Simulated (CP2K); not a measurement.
**C2H5AlBN (SMILES B[C]1=C[NH][AlH]1) at PM6**

What is the energy change on altering one bond length of C2H5AlBN at PM6? 

Program for the calculation: CP2K 2026.2.

4 further runs of the same task are left out: 2 that didn't finish, 2 set aside as unsound or not needed.

## Step 1: The molecule

The species is C2H5AlBN (10 atoms), meant as a singlet with charge 0. As SMILES, `B[C]1=C[NH][AlH]1`. The coordinates come from a PBE0-D4/def2-TZVP relaxation.

Bond lengths: B1–C2 1.492 Å, C2–C3 1.391 Å, C3–N4 1.360 Å, C2–Al5 1.916 Å, N4–Al5 1.853 Å, B1–H6 1.207 Å, B1–H7 1.201 Å, C3–H8 1.094 Å, N4–H9 1.004 Å, Al5–H10 1.581 Å. Some angles: B1–C2–C3 124.0°, B1–C2–Al5 153.2°, C3–C2–Al5 82.9°, C2–C3–N4 115.0°, C3–N4–Al5 86.1°, C2–Al5–N4 76.0°, C2–B1–H6 119.4°, C2–B1–H7 122.5°, C2–C3–H8 124.7°, N4–C3–H8 120.3°.

## Step 2: A single-point energy at PM6

Input file run.inp:

```
&FORCE_EVAL
    METHOD QS
    &DFT
        CHARGE 0
        MULTIPLICITY 1
        &QS
            METHOD PM6
            EPS_DEFAULT 1.0E-10
            &SE
                &COULOMB
                    CUTOFF [angstrom] 50
                    RC_RANGE [angstrom] 0
                &END COULOMB
                &EXCHANGE
                    CUTOFF [angstrom] 50
                    RC_RANGE [angstrom] 0
                &END EXCHANGE
            &END SE
        &END QS
        &POISSON
            PERIODIC NONE
            POISSON_SOLVER ANALYTIC
        &END POISSON
        &SCF
            SCF_GUESS ATOMIC
            EPS_SCF 1.0E-07
            MAX_SCF 150
            ADDED_MOS 2
            &DIAGONALIZATION
                ALGORITHM STANDARD
            &END DIAGONALIZATION
            &MIXING
                METHOD DIRECT_P_MIXING
                ALPHA 0.4
            &END MIXING
        &END SCF
        &PRINT
            &MOMENTS
                PERIODIC F
                REFERENCE COM
                MAX_MOMENT 1
            &END MOMENTS
            &MO ON
                ENERGIES T
                OCCUPATION_NUMBERS T
                NDIGITS 6
                &EACH
                    QS_SCF 0
                &END EACH
                ADD_LAST NUMERIC
            &END MO
            &HIRSHFELD OFF
            &END HIRSHFELD
        &END PRINT
    &END DFT
    &SUBSYS
        &CELL
            ABC [angstrom] 13.6 10.4 12.7
            PERIODIC NONE
        &END CELL
        &COORD
            B     -1.253000     0.576700    -1.418700
            C     -0.143800     0.242800    -0.478800
            C     -0.315000    -0.471300     0.702300
            N      0.820900    -0.673500     1.422800
            Al     1.688500     0.264900     0.080500
            H     -2.375700     0.217000    -1.161700
            H     -1.076200     1.195400    -2.432600
            H     -1.273000    -0.859200     1.061700
            H      0.792000    -1.179400     2.289700
            H      3.218400     0.635500    -0.062200
        &END COORD
        &TOPOLOGY
            &CENTER_COORDINATES
            &END CENTER_COORDINATES
        &END TOPOLOGY
    &END SUBSYS
&END FORCE_EVAL

&GLOBAL
    PROJECT_NAME run
    RUN_TYPE ENERGY
    PRINT_LEVEL MEDIUM
&END GLOBAL
```

Launch:

```bash
$ OMP_NUM_THREADS=1 cp2k.psmp -i run.inp > run.out 2>&1
```

The log of the run:

```text
CP2K| version string:                                       CP2K version 2026.2
[...]
 GLOBAL| Method name                                                        CP2K
[...]
 GLOBAL| Run type                                                         ENERGY
[...]
                             - Atoms:                                         10
[...]
                             - Spherical basis functions:                     30
[...]
 Number of electrons:                                                         24
[...]
     1 P_Mix/Diag. 0.40E+00    0.0     0.68960734       -14.9794346598 -1.50E+01
[...]
    19 DIIS/Diag.  0.60E-07    0.0     0.00000005       -21.8800025612 -1.56E-13
  *** SCF run converged in    19 steps ***
  Core-core repulsion energy [eV]:                           1438.62844931628683
  Core Hamiltonian energy [eV]:                              -946.98626760873788
  Two-electron integral energy [eV]:                        -2174.05466036452981
  Electronic energy [eV]:                                   -2034.01359779100267
  Total energy [eV]:                                         -595.38514847471583
  Atomic reference energy [eV]:                               599.53753201579343
  Heat of formation [kcal/mol]:                                95.75624685215959
[...]
 SE_DIPOLE| Moment [Debye]         -2.57813950       1.12361781      -2.78738383
 SE_DIPOLE| Derivative [a.u.]       0.00000000       0.00000000       0.00000000
 ENERGY| Total FORCE_EVAL ( QS ) energy [hartree]            -21.880002561180440
[...]
```

It took 0.22 s on 1 thread of Arm Neoverse V2, shared host.

## Step 3: The distorted shape

Input file mol.inp:

```
&global
   project mol
   run_type ENERGY
   print_level MEDIUM
&end global

&force_eval
   method QUICKSTEP
   &dft
      # Quickstep
      &qs
         method PM6
         eps_default 1.0E-10
         &se
            &coulomb
               cutoff [angstrom] 50
               rc_range [angstrom] 0
            &end coulomb
            &exchange
               cutoff [angstrom] 50
               rc_range [angstrom] 0
            &end exchange
         &end se
      &end qs
      &poisson
         periodic NONE
         poisson_solver ANALYTIC
      &end poisson
      # self-consistent field
      &scf
         scf_guess ATOMIC
         eps_scf 1.0E-07
         max_scf 150
         added_mos 2
         &diagonalization
            algorithm STANDARD
         &end diagonalization
         &mixing
            method DIRECT_P_MIXING
            alpha 0.4
         &end mixing
      &end scf
      # extra output
      &print
         &moments
            periodic F
            reference COM
            max_moment 1
         &end moments
         &mo ON
            energies T
            occupation_numbers T
            ndigits 6
            &each
               qs_scf 0
            &end each
            add_last NUMERIC
         &end mo
         &hirshfeld OFF
         &end hirshfeld
      &end print
   &end dft
   &subsys
      # vacuum box
      &cell
         abc 13.6 10.9 13.5
         periodic NONE
      &end cell
      &coord
         B     -1.394436     0.081756    -0.607606
         C     -0.285236    -0.252144     0.332294
         C     -0.456436    -0.966244     1.513394
         N      0.679464    -1.168444     2.233894
         Al     1.547064    -0.230044     0.891594
         H     -2.517136    -0.277944    -0.350606
         H     -1.076200     1.195400    -2.432600
         H     -1.414436    -1.354144     1.872794
         H      0.650564    -1.674344     3.100794
         H      3.076964     0.140556     0.748894
      &end coord
      &topology
         &center_coordinates
         &end center_coordinates
      &end topology
   &end subsys
&end force_eval
```

Launch:

```bash
$ OMP_NUM_THREADS=1 cp2k.psmp -i mol.inp > mol.out 2>&1
```

The log of the run:

```text
CP2K| version string:                                       CP2K version 2026.2
[...]
 GLOBAL| Method name                                                        CP2K
[...]
 GLOBAL| Run type                                                         ENERGY
[...]
                             - Atoms:                                         10
[...]
                             - Spherical basis functions:                     30
[...]
 Number of electrons:                                                         24
[...]
     1 P_Mix/Diag. 0.40E+00    0.0     0.69039199       -15.0765523320 -1.51E+01
[...]
    19 DIIS/Diag.  0.79E-07    0.0     0.00000008       -21.7173741286 -7.82E-14
  *** SCF run converged in    19 steps ***
  Core-core repulsion energy [eV]:                           1414.82218167823044
  Core Hamiltonian energy [eV]:                              -941.68307613023012
  Two-electron integral energy [eV]:                        -2128.19781863787466
  Electronic energy [eV]:                                   -2005.78198544916745
  Total energy [eV]:                                         -590.95980377093690
  Atomic reference energy [eV]:                               599.53753201579343
  Heat of formation [kcal/mol]:                               197.80712815176560
[...]
 SE_DIPOLE| Moment [Debye]         -2.51193609       1.37472467      -3.20070284
 SE_DIPOLE| Derivative [a.u.]       0.00000000       0.00000000       0.00000000
 ENERGY| Total FORCE_EVAL ( QS ) energy [hartree]            -21.717374128642540
[...]
```

Run time: 0.22 s. Hardware: 1 thread of Arm Neoverse V2, shared host.

## Step 4: Results

Level: PM6.

```
                                                         quantity           value
                                        first shape: total energy    -21.88000 Eh
                                       first shape: dipole moment          3.96 D
                                         first shape: HOMO energy        -8.13 eV
                                         first shape: LUMO energy         0.42 eV
                                       first shape: HOMO–LUMO gap         8.55 eV
                                   first shape: heat of formation   95.8 kcal/mol
                                    distorted shape: total energy    -21.71737 Eh
                                   distorted shape: dipole moment          4.29 D
                                     distorted shape: HOMO energy        -7.11 eV
                                     distorted shape: LUMO energy         0.42 eV
                                   distorted shape: HOMO–LUMO gap         7.53 eV
                               distorted shape: heat of formation  197.8 kcal/mol
energy change with the B1–H7 bond stretched from 1.201 to 2.161 Å        4.425 eV
```

What this shows: With the B1–H7 bond stretched from 1.201 to 2.161 Å the energy rises by 4.43 eV (427 kJ/mol). The first shape isn't relaxed at this level, so the change isn't measured from a minimum.
